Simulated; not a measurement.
# Ti3SnO8: the cell at several levels of theory, part 3 of 3

The system is Ti3SnO8 in the rutile host structure, a generated structure that needn't be the ground state.

Plane waves. Earlier steps stand in the parts before.

## (4) Relaxing with PBEsol

Start: the result of step 2.

input.yaml reads:

```yaml
crystal:
  lattice:
    - [3.3168588567, -3.3169257243, 0.0]
    - [3.3168588567, 3.3169257243, 0.0]
    - [0.0, 0.0, 6.0739643565]
  atoms:
    - { symbol: Sn, position: [0.5, 0.5, 0.0] }
    - { symbol: Ti, position: [0.0, 0.0, 0.7444006739] }
    - { symbol: O, position: [0.186777437, 0.186777437, 0.0] }
    - { symbol: O, position: [0.813222563, 0.813222563, 0.0] }
    - { symbol: O, position: [0.6997436374, 0.3002563626, 0.7367770473] }
    - { symbol: O, position: [0.3002563626, 0.6997436374, 0.7367770473] }
    - { symbol: Ti, position: [0.5, 0.5, 0.5] }
    - { symbol: Ti, position: [0.0, 0.0, 0.2555993261] }
    - { symbol: O, position: [0.1936257469, 0.1936257469, 0.5] }
    - { symbol: O, position: [0.8063742531, 0.8063742531, 0.5] }
    - { symbol: O, position: [0.6997436374, 0.3002563626, 0.2632229527] }
    - { symbol: O, position: [0.3002563626, 0.6997436374, 0.2632229527] }
kpoints:
  mp_grid: { grid: [6, 6, 4] }
hamiltonian:
  xc: pbesol
scf:
  occupations: { method: fermi_dirac, width: 0.02 }
relax:
  f_tol: 0.005
  cell: {}
output:
  write_density: true
  write_potential: true
  elf: true
  volumetric_format: npy
```

The program printed:

```text
Engine: dft, x86_64-unknown-linux-gnu
Pseudopotentials: kind: paw
Pseudopotential: Sn, paw, valence charge 14, recommended cutoff 420 eV (normal), Sn.paw
Pseudopotential: Ti, paw, valence charge 12, recommended cutoff 420 eV (normal), Ti.paw
Pseudopotential: O, paw, valence charge 6, recommended cutoff 420 eV (normal), O.paw
Functional definition: PBEsol
  exchange = pbesol_x
  correlation = pbesol_c
Crystal: 12 atoms, lattice volume = 133.649 Å³
Basis set: ecut = 420 eV, 2581 PW (Γ), exchange–correlation on 64×64×90 points (8 copies of the dense FFT grid, shifted against one another)
Bands: 61, of which v1, the nominal top of the filled ones, is band 49 counted from 1 (48 counted from 0)
Symmetry: 8 space group operations
Space group: Cmmm (ITA 65), of the structure as read, at distance tolerance 5.1e-5 Å
k-points: 39 of 144
Non-local potential: Sn, projectors of the file, l = 0: 2, l = 1: 2, l = 2: 2, l = 3: 2
Non-local potential: Ti, projectors of the file, l = 0: 3, l = 1: 2, l = 2: 3, l = 3: 1
Non-local potential: O, projectors of the file, l = 0: 2, l = 1: 2, l = 2: 1
PAW form: soft (Blöchl's): semilocal exchange-correlation on the pseudo side does not see the compensation charge
PAW frozen core: Sn, regenerated for the run's functional, and the local potential with it (the file was generated under x = pbe(κ = 0.804, μ = 0.2195149727645171), c = pbe(β = 0.06672455060314922))
PAW frozen core: Ti, regenerated for the run's functional, and the local potential with it (the file was generated under x = pbe(κ = 0.804, μ = 0.2195149727645171), c = pbe(β = 0.06672455060314922))
PAW frozen core: O, regenerated for the run's functional, and the local potential with it (the file was generated under x = pbe(κ = 0.804, μ = 0.2195149727645171), c = pbe(β = 0.06672455060314922))
PAW one-centre angular grid: Sn, 590 points (default); XC on 64 Gauss nodes
PAW one-centre angular grid: Ti, 590 points (default); XC on 64 Gauss nodes
PAW one-centre angular grid: O, 110 points (default); XC on 64 Gauss nodes
Initial density: superposition of atomic densities (neutral atoms: chi_scale 0, normalization atom), corrected by the library's trained network
Initial wavefunctions: pseudopotential atomic-orbital guess
Functional: x = pbesol(κ = 0.804, μ = 0.12345679012345678), c = pbesol(β = 0.046)
SCF iter   1: F=—  HF=-17870.620862 eV  |F-HF|=—  |Δ(HF+E_count)|=         —  Δρ=1.75e-2  dr2=3.38e-1  ethr=1.77e-3  ⟨swp⟩=6.1  Hψ=9451  notcnv=0
preconditioner: auto → Resta (q_TF=auto, 2.591 Å⁻¹)  ε∞=6.7  [insulator: Δε(μ)=1.476 eV  Ē_g=11.566 eV  σ=0.020 eV  W_gap=1.00  n_scr=36 (ndim 8)  ℏωp=27.6 eV  f_vac=0.027  D(μ)=0.00/eV (n_scr^D=0)  ε∞_Penn≈6.7]
SCF iter   2: F=—  HF=-17870.559146 eV  |F-HF|=—  |Δ(HF+E_count)|=   6.17e-2  Δρ=7.82e-3  dr2=8.14e-2  ethr=3.45e-4  ⟨swp⟩=2.0  Hψ=4051  notcnv=0  defer=117
SCF iter   3: F=—  HF=-17870.545353 eV  |F-HF|=—  |Δ(HF+E_count)|=   1.38e-2  Δρ=2.32e-3  dr2=6.12e-3  ethr=8.31e-5  ⟨swp⟩=2.2  Hψ=3523  notcnv=0  defer=117
SCF iter   4: F=—  HF=-17870.544503 eV  |F-HF|=—  |Δ(HF+E_count)|=   8.51e-4  Δρ=7.82e-4  dr2=7.36e-4  ethr=6.25e-6  ⟨swp⟩=2.1  Hψ=3811  notcnv=0  defer=117
SCF iter   5: F=—  HF=-17870.544000 eV  |F-HF|=—  |Δ(HF+E_count)|=   5.02e-4  Δρ=4.72e-4  dr2=2.41e-4  ethr=7.51e-7  ⟨swp⟩=2.0  Hψ=3332  notcnv=0  defer=117
SCF iter   6: F=—  HF=-17870.544277 eV  |F-HF|=—  |Δ(HF+E_count)|=   2.77e-4  Δρ=8.59e-5  dr2=9.11e-6  ethr=2.45e-7  ⟨swp⟩=2.0  Hψ=3375  notcnv=0  defer=117
SCF iter   7: F=—  HF=-17870.544558 eV  |F-HF|=—  |Δ(HF+E_count)|=   2.81e-4  Δρ=4.33e-5  dr2=2.71e-6  ethr=9.30e-9  ⟨swp⟩=2.0  Hψ=3359  notcnv=0  defer=117
SCF iter   8: F=—  HF=-17870.544559 eV  |F-HF|=—  |Δ(HF+E_count)|=   8.90e-7  Δρ=1.50e-5  dr2=2.95e-7  ethr=2.77e-9  ⟨swp⟩=2.0  Hψ=3917  notcnv=0  defer=117
SCF iter   9: F=—  HF=-17870.544559 eV  |F-HF|=—  |Δ(HF+E_count)|=   5.60e-8  Δρ=8.77e-6  dr2=1.06e-7  ethr=1.02e-10  ⟨swp⟩=9.0  Hψ=15676  notcnv=0
SCF iter  10: F=-17870.544559 eV  HF=-17870.544559 eV  |F-HF|=2.83e-9  |Δ(HF+E_count)|=   3.53e-9  Δρ=3.23e-6  dr2=1.83e-8  ethr=1.02e-10  ⟨swp⟩=8.6  Hψ=14505  notcnv=0
SCF 1 converged in 10 iterations: F = -17870.544559 eV  dr2 = 1.83e-8
relax step   1: F+E_penalty+E_count = -17870.54455931 eV  Δ(F+E_penalty+E_count) = +0.000e0 eV  max|allowed force component| = 8.632e-2 eV/Å  Δτ_max = 0.0000 Å  P = -6.514 GPa  Ω = 133.649 Å³  (10 SCF iters, dr2 threshold 1.00e-7 eV, accepted)
Crystal: 12 atoms, lattice volume = 130.444 Å³
Basis set: ecut = 420 eV, 2541 PW (Γ), exchange–correlation on 64×64×90 points (8 copies of the dense FFT grid, shifted against one another)
Initial density: handed on by an earlier stage of this run
Initial wavefunctions: those handed on with the density
iter 1 solved again at ethr=2.24e-5 eV; its pass at ethr=3.10e-3 eV (dr2=2.20e-2 eV) is discarded
SCF iter   1: F=—  HF=-17870.643382 eV  |F-HF|=—  |Δ(HF+E_count)|=         —  Δρ=4.49e-3  dr2=2.23e-2  ethr=2.24e-5  ⟨swp⟩=2.5  Hψ=14416  notcnv=0
preconditioner: auto → Resta (q_TF=auto, 2.601 Å⁻¹)  ε∞=6.6  [insulator: Δε(μ)=1.733 eV  Ē_g=11.815 eV  σ=0.020 eV  W_gap=1.00  n_scr=36 (ndim 8)  ℏωp=28.0 eV  f_vac=0.013  D(μ)=0.00/eV (n_scr^D=0)  ε∞_Penn≈6.6]
SCF iter   2: F=—  HF=-17870.639146 eV  |F-HF|=—  |Δ(HF+E_count)|=   4.24e-3  Δρ=1.97e-3  dr2=6.47e-3  ethr=2.24e-5  ⟨swp⟩=2.0  Hψ=4059  notcnv=0
SCF iter   3: F=—  HF=-17870.638576 eV  |F-HF|=—  |Δ(HF+E_count)|=   5.69e-4  Δρ=8.70e-4  dr2=1.25e-3  ethr=6.60e-6  ⟨swp⟩=2.0  Hψ=3685  notcnv=0
SCF iter   4: F=—  HF=-17870.637716 eV  |F-HF|=—  |Δ(HF+E_count)|=   8.60e-4  Δρ=4.00e-4  dr2=3.08e-4  ethr=1.28e-6  ⟨swp⟩=2.5  Hψ=3610  notcnv=0
SCF iter   5: F=—  HF=-17870.638233 eV  |F-HF|=—  |Δ(HF+E_count)|=   5.17e-4  Δρ=2.28e-4  dr2=7.66e-5  ethr=3.15e-7  ⟨swp⟩=2.0  Hψ=3557  notcnv=0
SCF iter   6: F=—  HF=-17870.638228 eV  |F-HF|=—  |Δ(HF+E_count)|=   4.91e-6  Δρ=5.55e-5  dr2=4.44e-6  ethr=7.82e-8  ⟨swp⟩=2.0  Hψ=3476  notcnv=0
SCF iter   7: F=-17870.638231 eV  HF=-17870.638231 eV  |F-HF|=2.97e-7  |Δ(HF+E_count)|=   2.96e-6  Δρ=2.21e-5  dr2=8.40e-7  ethr=1.22e-9  ⟨swp⟩=9.8  Hψ=18331  notcnv=0
SCF 2 converged in 7 iterations: F = -17870.638231 eV  dr2 = 8.40e-7
relax step   2: F+E_penalty+E_count = -17870.63823060 eV  Δ(F+E_penalty+E_count) = -9.367e-2 eV  max|allowed force component| = 7.040e-2 eV/Å  Δτ_max = 0.0037 Å  P = -1.225 GPa  Ω = 130.444 Å³  energy of the carried Pulay correction = +1.630e-2 eV  (7 SCF iters, dr2 threshold 1.20e-6 eV, accepted)
Crystal: 12 atoms, lattice volume = 129.680 Å³
Basis set: ecut = 420 eV, 2525 PW (Γ), exchange–correlation on 64×64×90 points (8 copies of the dense FFT grid, shifted against one another)
iter 1 solved again at ethr=1.45e-6 eV; its pass at ethr=3.10e-3 eV (dr2=1.42e-3 eV) is discarded
SCF iter   1: F=—  HF=-17870.645590 eV  |F-HF|=—  |Δ(HF+E_count)|=         —  Δρ=1.04e-3  dr2=1.34e-3  ethr=1.45e-6  ⟨swp⟩=2.0  Hψ=12298  notcnv=0
preconditioner: auto → Resta (q_TF=auto, 2.604 Å⁻¹)  ε∞=6.6  [insulator: Δε(μ)=1.719 eV  Ē_g=11.845 eV  σ=0.020 eV  W_gap=1.00  n_scr=36 (ndim 8)  ℏωp=28.1 eV  f_vac=0.015  D(μ)=0.00/eV (n_scr^D=0)  ε∞_Penn≈6.6]
SCF iter   2: F=—  HF=-17870.645718 eV  |F-HF|=—  |Δ(HF+E_count)|=   1.28e-4  Δρ=4.55e-4  dr2=3.54e-4  ethr=1.37e-6  ⟨swp⟩=2.0  Hψ=3502  notcnv=0
SCF iter   3: F=—  HF=-17870.645782 eV  |F-HF|=—  |Δ(HF+E_count)|=   6.37e-5  Δρ=2.51e-4  dr2=9.28e-5  ethr=3.61e-7  ⟨swp⟩=2.1  Hψ=3096  notcnv=0
SCF iter   4: F=—  HF=-17870.645768 eV  |F-HF|=—  |Δ(HF+E_count)|=   1.31e-5  Δρ=8.60e-5  dr2=9.18e-6  ethr=9.47e-8  ⟨swp⟩=2.0  Hψ=3317  notcnv=0
SCF iter   5: F=—  HF=-17870.645771 eV  |F-HF|=—  |Δ(HF+E_count)|=   2.60e-6  Δρ=4.20e-5  dr2=2.35e-6  ethr=9.37e-9  ⟨swp⟩=2.0  Hψ=3198  notcnv=0
SCF iter   6: F=-17870.645771 eV  HF=-17870.645771 eV  |F-HF|=7.17e-10  |Δ(HF+E_count)|=   1.17e-8  Δρ=1.59e-5  dr2=3.52e-7  ethr=1.22e-9  ⟨swp⟩=9.9  Hψ=18838  notcnv=0
SCF 3 converged in 6 iterations: F = -17870.645771 eV  dr2 = 3.52e-7
relax step   3: F+E_penalty+E_count = -17870.64577108 eV  Δ(F+E_penalty+E_count) = -7.540e-3 eV  max|allowed force component| = 2.826e-2 eV/Å  Δτ_max = 0.0030 Å  P = +0.077 GPa  Ω = 129.680 Å³  energy of the carried Pulay correction = +2.024e-2 eV  (6 SCF iters, dr2 threshold 1.20e-6 eV, accepted)
[... 8 lines left out ...]
relax step   4: F+E_penalty+E_count = -17870.64590832 eV  Δ(F+E_penalty+E_count) = -1.372e-4 eV  max|allowed force component| = 1.799e-2 eV/Å  Δτ_max = 0.0006 Å  P = +0.041 GPa  Ω = 129.678 Å³  energy of the carried Pulay correction = +2.025e-2 eV  (4 SCF iters, dr2 threshold 1.48e-7 eV, accepted)
[... 10 lines left out ...]
relax step   5: F+E_penalty+E_count = -17870.64599868 eV  Δ(F+E_penalty+E_count) = -9.036e-5 eV  max|allowed force component| = 2.684e-3 eV/Å  Δτ_max = 0.0011 Å  P = +0.000 GPa  Ω = 129.671 Å³  energy of the carried Pulay correction = +2.028e-2 eV  (6 SCF iters, dr2 threshold 4.39e-8 eV, accepted)
[... 11 lines left out ...]
relax step   6: F+E_penalty+E_count = -17870.62905966 eV  Δ(F+E_penalty+E_count) = +1.694e-2 eV  max|allowed force component| = 2.771e-3 eV/Å  Δτ_max = 0.0000 Å  P = -0.234 GPa  Ω = 129.671 Å³  stress off target by 2.39e-1 GPa  SCF on the basis re-selected at this cell (its energy is not comparable with the rows above)  (7 SCF iters)
[... 10 lines left out ...]
relax step   7: F+E_penalty+E_count = -17870.62986770 eV  Δ(F+E_penalty+E_count) = -8.080e-4 eV  max|allowed force component| = 1.921e-3 eV/Å  Δτ_max = 0.0002 Å  P = -0.002 GPa  Ω = 129.534 Å³  energy of the carried Pulay correction = +7.083e-4 eV  (5 SCF iters, dr2 threshold 1.43e-7 eV, accepted)
iter 1 solved again at ethr=4.82e-8 eV; its pass at ethr=3.10e-3 eV (dr2=4.73e-5 eV) is discarded
SCF iter   1: F=—  HF=-17870.628508 eV  |F-HF|=—  |Δ(HF+E_count)|=         —  Δρ=1.61e-5  dr2=1.77e-7  ethr=4.82e-8  ⟨swp⟩=3.3  Hψ=15759  notcnv=0
preconditioner: auto → Resta (q_TF=auto, 2.604 Å⁻¹)  ε∞=6.6  [insulator: Δε(μ)=1.706 eV  Ē_g=11.851 eV  σ=0.020 eV  W_gap=1.00  n_scr=36 (ndim 8)  ℏωp=28.1 eV  f_vac=0.016  D(μ)=0.00/eV (n_scr^D=0)  ε∞_Penn≈6.6]
SCF iter   2: F=—  HF=-17870.629017 eV  |F-HF|=—  |Δ(HF+E_count)|=   5.10e-4  Δρ=8.19e-6  dr2=5.46e-8  ethr=1.81e-10  ⟨swp⟩=3.1  Hψ=4643  notcnv=0
SCF iter   3: F=—  HF=-17870.629017 eV  |F-HF|=—  |Δ(HF+E_count)|=   6.86e-9  Δρ=4.51e-6  dr2=1.61e-8  ethr=5.57e-11  ⟨swp⟩=2.0  Hψ=3237  notcnv=0
SCF iter   4: F=—  HF=-17870.629017 eV  |F-HF|=—  |Δ(HF+E_count)|=   8.49e-9  Δρ=2.39e-6  dr2=5.58e-9  ethr=1.65e-11  ⟨swp⟩=2.0  Hψ=3133  notcnv=0
SCF iter   5: F=—  HF=-17870.629017 eV  |F-HF|=—  |Δ(HF+E_count)|=   1.58e-9  Δρ=8.49e-7  dr2=9.28e-10  ethr=5.69e-12  ⟨swp⟩=2.0  Hψ=3308  notcnv=0
SCF iter   6: F=—  HF=-17870.629017 eV  |F-HF|=—  |Δ(HF+E_count)|=  1.20e-10  Δρ=3.64e-7  dr2=1.66e-10  ethr=1.00e-12  ⟨swp⟩=2.1  Hψ=3133  notcnv=0
SCF iter   7: F=-17870.629017 eV  HF=-17870.629017 eV  |F-HF|=4.37e-11  |Δ(HF+E_count)|=  4.37e-11  Δρ=1.81e-7  dr2=4.58e-11  ethr=1.00e-12  ⟨swp⟩=6.5  Hψ=10798  notcnv=0
SCF 8 converged in 7 iterations: F = -17870.629017 eV  dr2 = 4.58e-11
relax step   8: F+E_penalty+E_count = -17870.62901732 eV  Δ(F+E_penalty+E_count) = +8.504e-4 eV  max|allowed force component| = 1.867e-3 eV/Å  Δτ_max = 0.0000 Å  P = -0.007 GPa  Ω = 129.534 Å³  stress off target by 2.44e-2 GPa  SCF on the basis re-selected at this cell (its energy is not comparable with the rows above)  (7 SCF iters)
basis re-selected at this cell: Δ(F+E_penalty+E_count) = +8.504e-4 eV, ΔP = -0.005 GPa vs the last step (what re-selecting the basis moved, of the pressure what is left beyond the Pulay correction that the steps carried, after the strain that the cell walked since its last selection, with what the two solves' SCF thresholds leave and, on support functions, any second-order correction that the steps lacked; it is no measure of the basis error at this ecutwfc). This SCF's stress stands 2.44e-2 GPa from its target on what of the cell is left free (relax.cell.stress_tol is 5.00e-2 GPa) and its largest allowed force component is 1.87e-3 eV/Å (relax.f_tol is 5.00e-3 eV/Å): within both
SCF converged after 7 iterations
Free energy (F): -17870.629017 eV
Harris-Foulkes:  -17870.629017 eV  (|F-HF|=4.37e-11)
Internal energy: -17870.629017 eV  (E = F + TS)
E sigma→0 (E₀):  -17870.629017 eV
Fermi energy:    10.028242 eV
--- Per-component energies (eV) ---
  E_band       = -651.940844
  E_kinetic    = 2405.327781
  E_local      = -6049.813388  (includes V_loc(G=0)·N_el)
  E_nonlocal   = 369.593644
  E_hartree    = 2494.663885
  E_xc         = -1252.344957
  E_vxc        = -1210.726151  (∫ρ·V_xc dr)
  E_paw        = -8354.315700  (= ΣΔE_a)
  E_vpaw       = -1155.670575  (= ΣTr[D̂ρ^β])
  E_aug_tail   = 0.020202  (compensation charges beyond the density's cutoff)
  E_ewald      = -7484.745781
  E_core_change = 0.985296  (= ΣΔE_core)
  E_smearing   = -0.000000  (= −TS)
  E_closure    = 0.000000  (closes the sum)
  Σ components = -17870.629017   (vs F -17870.629017, Δ=0.00e0)
--- Forces (eV/Å), atoms counted from 1 ---
  atom   1  Sn    -0.00000000     0.00000000     0.00000000
  atom   2  Ti     0.00000000     0.00000000     0.00030748
  atom   3  O      0.00091093    -0.00000000    -0.00000000
  atom   4  O     -0.00091093     0.00000000     0.00000000
  atom   5  O     -0.00000000    -0.00097097     0.00013986
  atom   6  O      0.00000000     0.00097097     0.00013986
  atom   7  Ti     0.00000000     0.00000000     0.00000000
  atom   8  Ti    -0.00000000    -0.00000000    -0.00030748
  atom   9  O      0.00186676    -0.00000000    -0.00000000
  atom  10  O     -0.00186676     0.00000000     0.00000000
  atom  11  O      0.00000000    -0.00097097    -0.00013986
  atom  12  O      0.00000000     0.00097097    -0.00013986
  max |Σ_I F_I| component: 4.34e-19 eV/Å
--- Stress (GPa, compression-positive) ---
       -0.003629      -0.000000       0.000000
       -0.000000       0.006186      -0.000000
        0.000000      -0.000000      -0.024369
  P = ⅓ Tr σ = -0.0073 GPa (-0.073 kbar)
--- Band table (eV; the first three rows and the last of 39) ---
  k-point 0: bands = ["-47.4342", "-47.4224", "-47.3939", "-24.0794", "-23.9293", "-23.8389", "-23.8364", "-23.7239", "-23.7202", "-23.7138", "-23.6939", "-23.6643", "-11.5759", "-11.5376", "-10.9971", "-10.9177", "-10.9106", "-9.3150", "-7.9340", "-7.7645", "-7.6271", "-7.3926", "-7.1384", "-7.0451", "-6.8185", "1.7160", "4.0343", "4.2868", "4.5092", "4.7460", "4.7664", "5.2440", "5.3145", "5.3941", "5.7175", "5.7370", "6.0380", "6.3698", "6.4435", "6.7072", "6.7271", "7.1403", "7.3116", "7.6841", "7.7569", "8.1981", "8.5724", "8.5943", "9.1756", "10.8819", "11.5710", "11.6877", "11.9090", "12.1523", "12.1539", "12.2771", "12.8296", "13.3403", "13.4234", "14.2894", "14.3667"]
  k-point 1: bands = ["-47.4316", "-47.4203", "-47.3987", "-24.0222", "-23.9304", "-23.8346", "-23.8265", "-23.7381", "-23.7311", "-23.7253", "-23.7085", "-23.6888", "-11.5626", "-11.5254", "-10.9890", "-10.9175", "-10.9105", "-9.1737", "-8.2362", "-7.7180", "-7.6017", "-7.5366", "-7.1856", "-6.9383", "-6.6811", "1.8967", "3.7456", "4.3587", "4.6443", "4.7409", "4.8327", "4.8586", "5.4594", "5.5801", "5.7029", "5.7462", "6.0145", "6.3202", "6.3874", "6.6596", "6.9011", "6.9956", "7.6411", "7.6564", "7.7006", "7.8853", "8.4556", "8.5119", "9.0727", "11.2150", "11.4970", "11.7204", "12.0687", "12.0914", "12.2471", "12.2856", "12.7239", "13.3172", "13.7438", "14.3107", "14.5948"]
  k-point 2: bands = ["-47.4295", "-47.4135", "-47.4076", "-23.9323", "-23.9069", "-23.8436", "-23.8328", "-23.8078", "-23.7601", "-23.7361", "-23.7055", "-23.6859", "-11.5496", "-11.5130", "-10.9806", "-10.9173", "-10.9105", "-8.8655", "-8.6626", "-7.6613", "-7.6453", "-7.5883", "-7.2430", "-6.8624", "-6.5792", "2.1499", "3.3890", "4.3795", "4.6256", "4.7179", "4.8726", "5.3151", "5.3373", "5.3456", "5.5291", "5.9316", "5.9484", "6.4635", "6.4811", "6.7222", "6.7469", "7.2730", "7.3243", "7.3497", "7.4713", "8.2669", "8.4634", "8.5137", "8.7900", "11.3449", "11.5216", "11.8517", "12.0533", "12.2173", "12.3498", "12.3734", "12.4937", "13.2944", "14.0281", "14.3329", "14.8439"]
  k-point 38: bands = ["-47.4270", "-47.4158", "-47.4075", "-23.9305", "-23.9064", "-23.8444", "-23.8415", "-23.8164", "-23.7619", "-23.7384", "-23.7009", "-23.6813", "-11.5790", "-11.5224", "-10.9860", "-10.9193", "-10.9004", "-8.3498", "-8.3183", "-7.7860", "-7.7562", "-7.7497", "-7.3485", "-7.1712", "-6.6891", "1.9297", "3.4068", "3.9868", "4.2002", "4.2717", "4.8759", "5.1808", "5.2153", "5.6959", "6.2748", "6.3816", "6.6055", "6.6853", "6.9751", "7.2210", "7.3185", "7.3578", "7.4121", "7.4311", "7.4761", "7.5793", "7.6905", "8.2164", "8.4719", "11.5832", "11.7772", "11.9541", "11.9714", "12.1711", "12.2148", "12.3671", "12.4193", "12.5373", "13.6667", "14.8393", "15.0323"]
--- Relaxed structure (6 steps of the walk, 6 accepted, 2 SCFs on fresh bases) ---
  F+E_penalty+E_count = -17870.62901732 eV   max|allowed force component| = 1.867e-3 eV/Å   (the final SCF, on the basis selected at the relaxed cell)
  cell:  # Å, volume = 129.5337 Å³
    - [3.27821582215595, -3.2808691478398178, 0.0]
    - [3.27821582215595, 3.2808691478398178, 0.0]
    - [0.0, 0.0, 6.021798457586192]
  atoms:
    - { symbol: Sn, position: [0.49999999999999994, 0.49999999999999994, -7.809371649584985e-21] }
    - { symbol: Ti, position: [6.809920541083081e-21, 6.809920541083081e-21, 0.7444838432967681] }
    - { symbol: O, position: [0.18714052433548317, 0.18714052433548317, -7.809371649584985e-21] }
    - { symbol: O, position: [0.8128594756645167, 0.8128594756645167, -7.809371649584985e-21] }
    - { symbol: O, position: [0.7003731709140477, 0.29962682908595206, 0.7369155322763152] }
    - { symbol: O, position: [0.29962682908595206, 0.7003731709140477, 0.7369155322763152] }
    - { symbol: Ti, position: [0.49999999999999994, 0.49999999999999994, 0.5] }
    - { symbol: Ti, position: [6.809920541083081e-21, 6.809920541083081e-21, 0.255516156703232] }
    - { symbol: O, position: [0.19448315945254405, 0.19448315945254405, 0.5] }
    - { symbol: O, position: [0.8055168405474559, 0.8055168405474559, 0.5] }
    - { symbol: O, position: [0.7003731709140477, 0.29962682908595206, 0.2630844677236849] }
    - { symbol: O, position: [0.29962682908595206, 0.7003731709140477, 0.2630844677236849] }
```

Run time: 16 s. Hardware: 1 × NVIDIA H100 80GB HBM3 with 2 threads of AMD EPYC 7R13 (Zen 3), shared host; peak host memory 1.1 GiB.

Step by step:

```tsv
step	energy change (meV/atom)	largest force (eV/Å)	pressure (GPa)	volume (Å³/atom)
1	0.0	0.0863	-6.51	11.137
2	-7.8	0.0704	-1.22	10.870
3	-8.4	0.0283	0.08	10.807
4	-8.4	0.0180	0.04	10.807
5	-8.5	0.0027	0.00	10.806
6	-7.0	0.0028	-0.23	10.806
7	-7.1	0.0019	0.00	10.794
8	-7.0	0.0019	-0.01	10.794
```

Steps 6, 8 solve the same cell on a plane-wave basis chosen anew, so the energy can jump there without a move.

The table lists every geometry solved, with passes on a fresh basis, whose energies don't compare exactly with the rows above.

```
                       before   after   change
                a (Å)   6.634   6.556  -1.17 %
                b (Å)   6.634   6.562  -1.09 %
                c (Å)   6.074   6.022  -0.86 %
     volume (Å³/atom)  11.137  10.794  -3.08 %
shortest distance (Å)   1.956   1.940  -0.79 %
          space group    Cmmm    Cmmm     same
```

## (5) The cells side by side

This closing draws on all 3 parts.

```
 level  a (Å)  b (Å)  c (Å)  volume (Å³/atom)  space group  SCF geometries
   PBE  6.634  6.634  6.074            11.137         Cmmm              12
r2SCAN  6.559  6.560  6.039            10.828         Cmmm               6
PBEsol  6.556  6.562  6.022            10.794         Cmmm               8
```

What this shows: The first relaxation changed the volume by -19.1 % from the start. The volume runs from PBEsol (least) to PBE (most), a spread of 3.2 %, or 1.0 % in length if all axes shared it alike.
